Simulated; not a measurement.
Run this with the program through its Python package and show what comes out.

`c2h6b2o_bde.py`
```python
import dft as az


def single_point(molecule, charge=0, unpaired=0):
    calc = molecule.calculation().basis(gaussian='6-31G').functional('pbe0')
    if charge:
        calc = calc.charge(charge)
    if unpaired:
        calc = calc.spin('collinear', total=unpaired)
    return calc.run(threads=1, backend='cpu').report['free_energy_ev']

GEOMETRY = '''
B    -1.25150    0.91190    0.38300
C    -0.34660   -0.28950    0.63170
C     1.06590    0.01930    0.60890
B     0.56590   -0.72090   -0.67540
O     0.61080   -1.35100   -2.00880
H    -1.54840    1.70250    1.26450
H    -1.99810    0.94940   -0.55810
H    -0.62770   -1.10500    1.28110
H     1.41850    1.07640    0.43910
H     1.74140   -0.65030    1.25750
H     0.43520   -0.59970   -2.60290
'''

def without(molecule, index):
    rest = az.Crystal.molecule()
    for i, site in enumerate(molecule.cartesian_sites):
        if i != index:
            rest = rest.atom(site.symbol, site.position_ang)
    return rest

mol = az.Crystal.molecule()
for line in GEOMETRY.strip().splitlines():
    symbol, *xyz = line.split()
    mol = mol.atom(symbol, [float(v) for v in xyz])

whole = single_point(mol, 0)
hydrogen = single_point(az.Crystal.molecule().atom('H', (0, 0, 0)), 0, 1)
print(f'E(molecule) = {whole:.5f} eV, E(H) = {hydrogen:.5f} eV')
for index in [6, 7, 9]:
    radical = single_point(without(mol, index), 0, 1)
    print(f'H{index}: homolysis {(radical + hydrogen - whole):.3f} eV')
```

```console
$ python c2h6b2o_bde.py
E(molecule) = -5560.37697 eV, E(H) = -13.58146 eV
H6: homolysis 4.302 eV
H7: homolysis 4.185 eV
H9: homolysis 4.359 eV
```

What to keep in mind:
- These settings explore the input space; basis and method may be short of convergence.
- The geometry is a force-field or estimated start, not a minimum of this method, and the basis set is short of its limit. All parts are taken at fixed geometry, without zero-point energy.
- Timing: 13 s on 1 thread of Arm Neoverse V1, on a shared host, peak memory 0.21 GiB.

(Lines on the test bed's own set-up are left out of the output.)
